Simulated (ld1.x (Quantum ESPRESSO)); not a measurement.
# Pseudopotential generation for rubidium: ultrasoft, PBEsol

Aim: build the potential from the settings below, then test how well it stands in for the atom: other configurations, scattering, ghost states and the plane-wave cutoff that it needs.

Program: ld1.x (Quantum ESPRESSO) 7.5. Reference atom: PBEsol, scalar-relativistic, spherical and spin-unpolarised. All values are calculated.

## Step 1: Settings

The settings as typed:

```json
{
 "element": "rubidium (Rb, Z = 37)",
 "type": "ultrasoft",
 "frozen core": "[Ar] 3d10",
 "valence charge": "9",
 "reference configuration": "4s2 4p6 5s1 5p0",
 "partial waves": "4s (bound): rcut 2.25, rcutus 2.55 bohr; 5s (bound): rcut 2.25, rcutus 2.55 bohr; 4p (bound): rcut 2.40, rcutus 2.85 bohr; 5p (bound, empty): rcut 2.40, rcutus 2.85 bohr; 4d channel at -0.1 Ry: rcut 2.10, rcutus 2.65 bohr",
 "local potential": "all-electron potential smoothed inside 2.65 bohr (lloc = -2)",
 "core correction": "not asked for",
 "augmentation charge": "built from norm-conserving waves at rcut, not smoothed further"
}
```

The nodes and maxima of the atom's own shells, from an earlier all-electron run, set the scale for the radii.

All-electron outer shells of the reference configuration (PBEsol, scalar-relativistic, ld1.x):

| shell | level (eV) | outermost node (bohr) | outermost maximum (bohr) |
| --- | --- | --- | --- |
| 3p | -224.65 | 0.19 | 0.44 |
| 3d | -103.99 | – | 0.39 |
| 4s | -31.91 | 0.62 | 1.25 |
| 4p | -15.98 | 0.64 | 1.42 |
| 5s | -2.22 | 1.79 | 4.43 |
| 5p | -0.74 | 2.20 | 6.14 |

## Step 2: The generation run

Rb.in

```
 &input
   title='Rb', zed=37., rel=1, dft='PBESOL', iswitch=3,
   config='[Kr] 4d-2 5s1 5p0',
   nld=3, rlderiv=3.10, eminld=-4.0, emaxld=5.0, deld=0.02
 /
 &inputp
   pseudotype=3, tm=.true., lloc=-2, rcloc=2.65,
   nlcc=.false.,
   file_pseudopw='Rb.UPF', file_wfcaegen='ae.wfc', file_wfcncgen='nc.wfc', file_beta='beta', file_chi='chi', file_wfcusgen='us.wfc'
 /
5
4S  1  0   2.00   0.00  2.25  2.55  0.0
5S  2  0   1.00   0.00  2.25  2.55  0.0
4P  2  1   6.00   0.00  2.40  2.85  0.0
5P  3  1   0.00   0.00  2.40  2.85  0.0
4D  3  2  -2.00  -0.10  2.10  2.65  0.0
 &test
   configts(1)='4s2 4p6 5s1 5p0'
 /
```

The run is started by

```
$ ld1.x < Rb.in > Rb.out
```

What the program wrote to Rb.out (without the banner and most projector matrices):

```text
     Program LD1 v.7.5

     !!!!!!!!!!!!!!!!!!! WARNING !!!!!!!!!!!!!!!!!!!!!!!
     Message from routine ld1_readin:
     US requires at least two energies per channel 4D
     !!!!!!!!!!!!!!!!!!!!!!!!!!!!!!!!!!!!!!!!!!!!!!!!!!!
     --------------------------- All-electron run ----------------------------

     Rb
     scalar relativistic calculation

     atomic number is 37.00
     dft =PBESOL   lsd =0 sic =0 latt =0  beta=0.20 tr2=1.0E-14
     Exchange-correlation= PBESOL
                           (   1   4  10   8   0   0   0)
     mesh =1219 r(mesh) = 100.89517 a.u. xmin = -7.00 dx = 0.01250
     1 Ry =  13.60569312 eV, c = 137.03599908

     n l     nl                  e(Ry)          e(Ha)          e(eV)
     1 0     1S 1( 2.00)     -1104.1761      -552.0880    -15023.0808
     2 0     2S 1( 2.00)      -147.5052       -73.7526     -2006.9111
     2 1     2P 1( 6.00)      -130.7933       -65.3966     -1779.5330
     3 0     3S 1( 2.00)       -21.8699       -10.9349      -297.5545
     3 1     3P 1( 6.00)       -16.5117        -8.2559      -224.6534
     4 0     4S 1( 2.00)        -2.3450        -1.1725       -31.9055
     4 1     4P 1( 6.00)        -1.1744        -0.5872       -15.9783
     3 2     3D 1(10.00)        -7.6431        -3.8216      -103.9899
     5 0     5S 1( 1.00)        -0.1633        -0.0817        -2.2222
     5 1     5P 1( 0.00)        -0.0542        -0.0271        -0.7372

     final scf error:  4.3E-15 reached in  36 iterations

     Etot =   -5958.688803 Ry,   -2979.344401 Ha,  -81072.091263 eV

     Ekin =    6102.143160 Ry,    3051.071580 Ha,   83023.887221 eV
     Encl =  -14364.473601 Ry,   -7182.236801 Ha, -195438.619689 eV
     Eh   =    2501.207354 Ry,    1250.603677 Ha,   34030.659694 eV
     Exc  =    -197.565715 Ry,     -98.782857 Ha,   -2688.018490 eV

     normalization and overlap integrals

     s(1S/1S) =  1.000000  <r> =   0.0403  <r2> =    0.0022  r(max) =   0.0264
     s(2S/2S) =  1.000000  <r> =   0.1779  <r2> =    0.0373  r(max) =   0.1498
     s(2P/2P) =  1.000000  <r> =   0.1552  <r2> =    0.0294  r(max) =   0.1196
     s(3S/3S) =  1.000000  <r> =   0.5110  <r2> =    0.2999  r(max) =   0.4500
     s(3P/3P) =  1.000000  <r> =   0.5191  <r2> =    0.3150  r(max) =   0.4444
     s(4S/4S) =  1.000000  <r> =   1.4551  <r2> =    2.4163  r(max) =   1.2543
     s(4P/4P) =  1.000000  <r> =   1.7257  <r2> =    3.4616  r(max) =   1.4213
     s(3D/3D) =  1.000000  <r> =   0.5255  <r2> =    0.3385  r(max) =   0.3922
     s(5S/5S) =  1.000000  <r> =   5.2495  <r2> =   31.6614  r(max) =   4.4330
     s(5P/5P) =  1.000000  <r> =   7.5310  <r2> =   65.6566  r(max) =   6.1354

     ------------------------ End of All-electron run ------------------------

     --------------------- Generating US pseudopotential ---------------------

      Generating local potential from pseudized AE potential:
      Matching radius rcloc =   2.6500
      Enforcing V''(0)=0 (lloc=-2)

      Local pseudo, rcloc= 2.622 Estimated cut-off energy=     4.66 Ry

      Wfc   4S  rcut= 2.257  Using Troullier-Martins method
      Wfc-us  4S rcutus= 2.558  Estimated cut-off energy=     8.46 Ry

      Wfc   5S  rcut= 2.257  Using Troullier-Martins method
      Wfc-us  5S rcutus= 2.558  Estimated cut-off energy=    17.32 Ry

      Wfc   4P  rcut= 2.373  Using Troullier-Martins method
      Wfc-us  4P rcutus= 2.827  Estimated cut-off energy=    10.59 Ry

      Wfc   5P  rcut= 2.373  Using Troullier-Martins method
      Wfc-us  5P rcutus= 2.827  Estimated cut-off energy=    19.67 Ry

      Wfc   4D  rcut= 2.094  Using Troullier-Martins method
      Wfc-us  4D rcutus= 2.622  Estimated cut-off energy=    15.67 Ry

     ------------------- End of pseudopotential generation -------------------

     [... the all-electron block is printed once more ...]


     Computing logarithmic derivative in   3.10450

       Warning: n=2, l=0 expected 1 nodes, found 0
       Setting wfc to zero for this iteration
       (This warning will only be printed once per wavefunction)

       Zero norm: self consistency problem; state:  3 (l=  0, j=0.0)

       Warning: n=1, l=0 expected 0 nodes, found 1
       Setting wfc to zero for this iteration
       (This warning will only be printed once per wavefunction)

       Zero norm: self consistency problem; state:  3 (l=  0, j=0.0)

       Warning: n=2, l=1 expected 0 nodes, found 1
       Setting wfc to zero for this iteration
       (This warning will only be printed once per wavefunction)

       Zero norm: self consistency problem; state:  3 (l=  0, j=0.0)
       Zero norm: self consistency problem; state:  3 (l=  0, j=0.0)
       Zero norm: self consistency problem; state:  3 (l=  0, j=0.0)
       Zero norm: self consistency problem; state:  3 (l=  0, j=0.0)
       Zero norm: self consistency problem; state:  3 (l=  0, j=0.0)
       Zero norm: self consistency problem; state:  3 (l=  0, j=0.0)
       Zero norm: self consistency problem; state:  3 (l=  0, j=0.0)
       Zero norm: self consistency problem; state:  3 (l=  0, j=0.0)
       Zero norm: self consistency problem; state:  3 (l=  0, j=0.0)
       Zero norm: self consistency problem; state:  3 (l=  0, j=0.0)
       Zero norm: self consistency problem; state:  3 (l=  0, j=0.0)
       Zero norm: self consistency problem; state:  3 (l=  0, j=0.0)
       Zero norm: self consistency problem; state:  3 (l=  0, j=0.0)
       Zero norm: self consistency problem; state:  3 (l=  0, j=0.0)
       Zero norm: self consistency problem; state:  3 (l=  0, j=0.0)
       Zero norm: self consistency problem; state:  3 (l=  0, j=0.0)
       Zero norm: self consistency problem; state:  3 (l=  0, j=0.0)
       Zero norm: self consistency problem; state:  3 (l=  0, j=0.0)
       Zero norm: self consistency problem; state:  3 (l=  0, j=0.0)
       Zero norm: self consistency problem; state:  3 (l=  0, j=0.0)
       Zero norm: self consistency problem; state:  3 (l=  0, j=0.0)
       Zero norm: self consistency problem; state:  3 (l=  0, j=0.0)
       Zero norm: self consistency problem; state:  3 (l=  0, j=0.0)
       Zero norm: self consistency problem; state:  3 (l=  0, j=0.0)
       Zero norm: self consistency problem; state:  3 (l=  0, j=0.0)
       Zero norm: self consistency problem; state:  3 (l=  0, j=0.0)
       Zero norm: self consistency problem; state:  3 (l=  0, j=0.0)
       Zero norm: self consistency problem; state:  3 (l=  0, j=0.0)
       Zero norm: self consistency problem; state:  3 (l=  0, j=0.0)
       Zero norm: self consistency problem; state:  3 (l=  0, j=0.0)
       Zero norm: self consistency problem; state:  3 (l=  0, j=0.0)
       Zero norm: self consistency problem; state:  3 (l=  0, j=0.0)
       Zero norm: self consistency problem; state:  3 (l=  0, j=0.0)
       Zero norm: self consistency problem; state:  3 (l=  0, j=0.0)
       Zero norm: self consistency problem; state:  3 (l=  0, j=0.0)
       Zero norm: self consistency problem; state:  3 (l=  0, j=0.0)
       Zero norm: self consistency problem; state:  3 (l=  0, j=0.0)
       Zero norm: self consistency problem; state:  3 (l=  0, j=0.0)
       Zero norm: self consistency problem; state:  3 (l=  0, j=0.0)
       Zero norm: self consistency problem; state:  3 (l=  0, j=0.0)
       Zero norm: self consistency problem; state:  3 (l=  0, j=0.0)
       Zero norm: self consistency problem; state:  3 (l=  0, j=0.0)
       Zero norm: self consistency problem; state:  3 (l=  0, j=0.0)
       Zero norm: self consistency problem; state:  3 (l=  0, j=0.0)
       Zero norm: self consistency problem; state:  3 (l=  0, j=0.0)
       Zero norm: self consistency problem; state:  3 (l=  0, j=0.0)
       Zero norm: self consistency problem; state:  3 (l=  0, j=0.0)
       Zero norm: self consistency problem; state:  3 (l=  0, j=0.0)
       Zero norm: self consistency problem; state:  3 (l=  0, j=0.0)
       Zero norm: self consistency problem; state:  3 (l=  0, j=0.0)
       Zero norm: self consistency problem; state:  3 (l=  0, j=0.0)
       Zero norm: self consistency problem; state:  3 (l=  0, j=0.0)
       Zero norm: self consistency problem; state:  3 (l=  0, j=0.0)
       Zero norm: self consistency problem; state:  3 (l=  0, j=0.0)
       Zero norm: self consistency problem; state:  3 (l=  0, j=0.0)
       Zero norm: self consistency problem; state:  3 (l=  0, j=0.0)
       Zero norm: self consistency problem; state:  3 (l=  0, j=0.0)
       Zero norm: self consistency problem; state:  3 (l=  0, j=0.0)
       Zero norm: self consistency problem; state:  3 (l=  0, j=0.0)
       Zero norm: self consistency problem; state:  3 (l=  0, j=0.0)
       Zero norm: self consistency problem; state:  3 (l=  0, j=0.0)
       Zero norm: self consistency problem; state:  3 (l=  0, j=0.0)
       Zero norm: self consistency problem; state:  3 (l=  0, j=0.0)
       Zero norm: self consistency problem; state:  3 (l=  0, j=0.0)
       Zero norm: self consistency problem; state:  3 (l=  0, j=0.0)
       Zero norm: self consistency problem; state:  3 (l=  0, j=0.0)
       Zero norm: self consistency problem; state:  3 (l=  0, j=0.0)
       Zero norm: self consistency problem; state:  3 (l=  0, j=0.0)
       Zero norm: self consistency problem; state:  3 (l=  0, j=0.0)
       Zero norm: self consistency problem; state:  3 (l=  0, j=0.0)
       Zero norm: self consistency problem; state:  3 (l=  0, j=0.0)
       Zero norm: self consistency problem; state:  3 (l=  0, j=0.0)
       Zero norm: self consistency problem; state:  3 (l=  0, j=0.0)
       Zero norm: self consistency problem; state:  3 (l=  0, j=0.0)
       Zero norm: self consistency problem; state:  3 (l=  0, j=0.0)
       Zero norm: self consistency problem; state:  3 (l=  0, j=0.0)
       Zero norm: self consistency problem; state:  3 (l=  0, j=0.0)
       Zero norm: self consistency problem; state:  3 (l=  0, j=0.0)
       Zero norm: self consistency problem; state:  3 (l=  0, j=0.0)
       Zero norm: self consistency problem; state:  3 (l=  0, j=0.0)
       Zero norm: self consistency problem; state:  3 (l=  0, j=0.0)
       Zero norm: self consistency problem; state:  3 (l=  0, j=0.0)
       Zero norm: self consistency problem; state:  3 (l=  0, j=0.0)
       Zero norm: self consistency problem; state:  3 (l=  0, j=0.0)
       Zero norm: self consistency problem; state:  3 (l=  0, j=0.0)
       Zero norm: self consistency problem; state:  3 (l=  0, j=0.0)
       Zero norm: self consistency problem; state:  3 (l=  0, j=0.0)
       Zero norm: self consistency problem; state:  3 (l=  0, j=0.0)
       Zero norm: self consistency problem; state:  3 (l=  0, j=0.0)
       Zero norm: self consistency problem; state:  3 (l=  0, j=0.0)
       Zero norm: self consistency problem; state:  3 (l=  0, j=0.0)
       Zero norm: self consistency problem; state:  3 (l=  0, j=0.0)
       Zero norm: self consistency problem; state:  3 (l=  0, j=0.0)
       Zero norm: self consistency problem; state:  3 (l=  0, j=0.0)
       Zero norm: self consistency problem; state:  3 (l=  0, j=0.0)
       Zero norm: self consistency problem; state:  3 (l=  0, j=0.0)
       Zero norm: self consistency problem; state:  3 (l=  0, j=0.0)
       Zero norm: self consistency problem; state:  3 (l=  0, j=0.0)
       Zero norm: self consistency problem; state:  3 (l=  0, j=0.0)
       Zero norm: self consistency problem; state:  3 (l=  0, j=0.0)
       Zero norm: self consistency problem; state:  3 (l=  0, j=0.0)
       Zero norm: self consistency problem; state:  3 (l=  0, j=0.0)
       Zero norm: self consistency problem; state:  3 (l=  0, j=0.0)
       Zero norm: self consistency problem; state:  3 (l=  0, j=0.0)
       Zero norm: self consistency problem; state:  3 (l=  0, j=0.0)
       Zero norm: self consistency problem; state:  3 (l=  0, j=0.0)
       Zero norm: self consistency problem; state:  3 (l=  0, j=0.0)
       Zero norm: self consistency problem; state:  3 (l=  0, j=0.0)
       Zero norm: self consistency problem; state:  3 (l=  0, j=0.0)
       Zero norm: self consistency problem; state:  3 (l=  0, j=0.0)
       Zero norm: self consistency problem; state:  3 (l=  0, j=0.0)
       Zero norm: self consistency problem; state:  3 (l=  0, j=0.0)
       Zero norm: self consistency problem; state:  3 (l=  0, j=0.0)
       Zero norm: self consistency problem; state:  3 (l=  0, j=0.0)
       Zero norm: self consistency problem; state:  3 (l=  0, j=0.0)
       Zero norm: self consistency problem; state:  3 (l=  0, j=0.0)
       Zero norm: self consistency problem; state:  3 (l=  0, j=0.0)
       Zero norm: self consistency problem; state:  3 (l=  0, j=0.0)
       Zero norm: self consistency problem; state:  3 (l=  0, j=0.0)
       Zero norm: self consistency problem; state:  3 (l=  0, j=0.0)
       Zero norm: self consistency problem; state:  3 (l=  0, j=0.0)
       Zero norm: self consistency problem; state:  3 (l=  0, j=0.0)
       Zero norm: self consistency problem; state:  3 (l=  0, j=0.0)
       Zero norm: self consistency problem; state:  3 (l=  0, j=0.0)
       Zero norm: self consistency problem; state:  3 (l=  0, j=0.0)
       Zero norm: self consistency problem; state:  3 (l=  0, j=0.0)
       Zero norm: self consistency problem; state:  3 (l=  0, j=0.0)
       Zero norm: self consistency problem; state:  3 (l=  0, j=0.0)
       Zero norm: self consistency problem; state:  3 (l=  0, j=0.0)
       Zero norm: self consistency problem; state:  3 (l=  0, j=0.0)
       Zero norm: self consistency problem; state:  3 (l=  0, j=0.0)
       Zero norm: self consistency problem; state:  3 (l=  0, j=0.0)
       Zero norm: self consistency problem; state:  3 (l=  0, j=0.0)
       Zero norm: self consistency problem; state:  3 (l=  0, j=0.0)
       Zero norm: self consistency problem; state:  3 (l=  0, j=0.0)
       Zero norm: self consistency problem; state:  3 (l=  0, j=0.0)
       Zero norm: self consistency problem; state:  3 (l=  0, j=0.0)
       Zero norm: self consistency problem; state:  3 (l=  0, j=0.0)
       Zero norm: self consistency problem; state:  3 (l=  0, j=0.0)
       Zero norm: self consistency problem; state:  3 (l=  0, j=0.0)
       Zero norm: self consistency problem; state:  3 (l=  0, j=0.0)
       Zero norm: self consistency problem; state:  3 (l=  0, j=0.0)
       Zero norm: self consistency problem; state:  3 (l=  0, j=0.0)
       Zero norm: self consistency problem; state:  3 (l=  0, j=0.0)
       Zero norm: self consistency problem; state:  3 (l=  0, j=0.0)
       Zero norm: self consistency problem; state:  3 (l=  0, j=0.0)
       Zero norm: self consistency problem; state:  3 (l=  0, j=0.0)
       Zero norm: self consistency problem; state:  3 (l=  0, j=0.0)
       Zero norm: self consistency problem; state:  3 (l=  0, j=0.0)
       Zero norm: self consistency problem; state:  3 (l=  0, j=0.0)
       Zero norm: self consistency problem; state:  3 (l=  0, j=0.0)
       Zero norm: self consistency problem; state:  3 (l=  0, j=0.0)
       Zero norm: self consistency problem; state:  3 (l=  0, j=0.0)
       Zero norm: self consistency problem; state:  3 (l=  0, j=0.0)
       Zero norm: self consistency problem; state:  3 (l=  0, j=0.0)
       Zero norm: self consistency problem; state:  3 (l=  0, j=0.0)
       Zero norm: self consistency problem; state:  3 (l=  0, j=0.0)
       Zero norm: self consistency problem; state:  3 (l=  0, j=0.0)
       Zero norm: self consistency problem; state:  3 (l=  0, j=0.0)
       Zero norm: self consistency problem; state:  3 (l=  0, j=0.0)
       Zero norm: self consistency problem; state:  3 (l=  0, j=0.0)
       Zero norm: self consistency problem; state:  3 (l=  0, j=0.0)
       Zero norm: self consistency problem; state:  3 (l=  0, j=0.0)
       Zero norm: self consistency problem; state:  3 (l=  0, j=0.0)
       Zero norm: self consistency problem; state:  3 (l=  0, j=0.0)
       Zero norm: self consistency problem; state:  3 (l=  0, j=0.0)
       Zero norm: self consistency problem; state:  3 (l=  0, j=0.0)
       Zero norm: self consistency problem; state:  3 (l=  0, j=0.0)
       Zero norm: self consistency problem; state:  3 (l=  0, j=0.0)
       Zero norm: self consistency problem; state:  3 (l=  0, j=0.0)
       Zero norm: self consistency problem; state:  3 (l=  0, j=0.0)
       Zero norm: self consistency problem; state:  3 (l=  0, j=0.0)
       Zero norm: self consistency problem; state:  3 (l=  0, j=0.0)
       Zero norm: self consistency problem; state:  3 (l=  0, j=0.0)
       Zero norm: self consistency problem; state:  3 (l=  0, j=0.0)
       Zero norm: self consistency problem; state:  3 (l=  0, j=0.0)
       Zero norm: self consistency problem; state:  3 (l=  0, j=0.0)
       Zero norm: self consistency problem; state:  3 (l=  0, j=0.0)
       Zero norm: self consistency problem; state:  3 (l=  0, j=0.0)
       Zero norm: self consistency problem; state:  3 (l=  0, j=0.0)
       Zero norm: self consistency problem; state:  3 (l=  0, j=0.0)
       Zero norm: self consistency problem; state:  3 (l=  0, j=0.0)
       Zero norm: self consistency problem; state:  3 (l=  0, j=0.0)
       Zero norm: self consistency problem; state:  3 (l=  0, j=0.0)
       Zero norm: self consistency problem; state:  3 (l=  0, j=0.0)
       Zero norm: self consistency problem; state:  3 (l=  0, j=0.0)
       Zero norm: self consistency problem; state:  3 (l=  0, j=0.0)
       Zero norm: self consistency problem; state:  3 (l=  0, j=0.0)
       Zero norm: self consistency problem; state:  3 (l=  0, j=0.0)
       Zero norm: self consistency problem; state:  3 (l=  0, j=0.0)
       Zero norm: self consistency problem; state:  3 (l=  0, j=0.0)
       Zero norm: self consistency problem; state:  3 (l=  0, j=0.0)
       Zero norm: self consistency problem; state:  3 (l=  0, j=0.0)
       Zero norm: self consistency problem; state:  3 (l=  0, j=0.0)
       Zero norm: self consistency problem; state:  3 (l=  0, j=0.0)
       Zero norm: self consistency problem; state:  3 (l=  0, j=0.0)
       Zero norm: self consistency problem; state:  3 (l=  0, j=0.0)
       Zero norm: self consistency problem; state:  3 (l=  0, j=0.0)
     Message from routine run_pseudo:
     Warning: convergence not achieved
       Zero norm: self consistency problem; state:  3 (l=  0, j=0.0)
     Computing logarithmic derivative in   3.10450
     Computing the partial wave expansion
     R is outside the sphere for l=    0 j= 0.00
     R is outside the sphere for l=    0 j= 0.00
     R is outside the sphere for l=    1 j= 0.00
     R is outside the sphere for l=    1 j= 0.00
     R is outside the sphere for l=    2 j= 0.00

     ---------------------- Testing the pseudopotential ----------------------

     Rb
     scalar relativistic calculation

     atomic number is 37.00   valence charge is  9.00
     dft =PBESOL   lsd =0 sic =0 latt =0  beta=0.20 tr2=1.0E-14
     mesh =1219 r(mesh) = 100.89517 xmin = -7.00 dx = 0.01250

     n l     nl             e AE (Ry)        e PS (Ry)    De AE-PS (Ry)
     1 0     4S   1( 2.00)       -2.34501       -2.77296        0.42794  !
     2 1     4P   1( 6.00)       -1.17438       -1.59605        0.42166  !
     2 0     5S   1( 1.00)       -0.16333       -0.16333        0.00000
     3 1     5P   1( 0.00)       -0.05418       -0.05878        0.00459

     eps = 7.1E-12  iter =201

     Etot =   -5958.688803 Ry,   -2979.344401 Ha,  -81072.091263 eV
     Etotps =   -48.436094 Ry,     -24.218047 Ha,    -659.006630 eV

     Ekin =       9.934786 Ry,       4.967393 Ha,     135.169654 eV
     Encl =     -80.787815 Ry,     -40.393907 Ha,   -1099.174215 eV
     Ehrt =      35.263573 Ry,      17.631786 Ha,     479.785346 eV
     Ecxc =      -6.967377 Ry,      -3.483688 Ha,     -94.795990 eV
     Epseu=      -5.879261 Ry,      -2.939631 Ha,     -79.991426 eV

     ---------------------- End of pseudopotential test ----------------------
```

Run time: 6 s. Hardware: 1 thread of Neoverse-V1, shared host. This counts the later configuration tests of the new file too.

All-electron and pseudo partial waves u(r) = r·R(r), from the program's wave files:

```
r (bohr)    5s AE    5s PS
   0.143   0.0666   0.1305
   0.285  -0.0802   0.2490
   0.428  -0.1080   0.3472
   0.570  -0.0255   0.4166
   0.713   0.0770   0.4538
   0.855   0.1534   0.4578
   0.998   0.1931   0.4312
   1.140   0.1986   0.3797
   1.283   0.1776   0.3096
   1.425   0.1384   0.2295
   1.568   0.0876   0.1455
   1.710   0.0315   0.0644
   1.853  -0.0267  -0.0109
   1.995  -0.0835  -0.0777
   2.138  -0.1378  -0.1365
   2.280  -0.1878  -0.1878
   2.423  -0.2336  -0.2336
   2.565  -0.2743  -0.2743
   2.708  -0.3106  -0.3106
   2.850  -0.3420  -0.3420
   2.992  -0.3692  -0.3692
   3.135  -0.3926  -0.3926
   3.278  -0.4123  -0.4123
   3.420  -0.4285  -0.4285
   3.563  -0.4419  -0.4419
   3.705  -0.4525  -0.4525
```

[end of part 1 of 2]
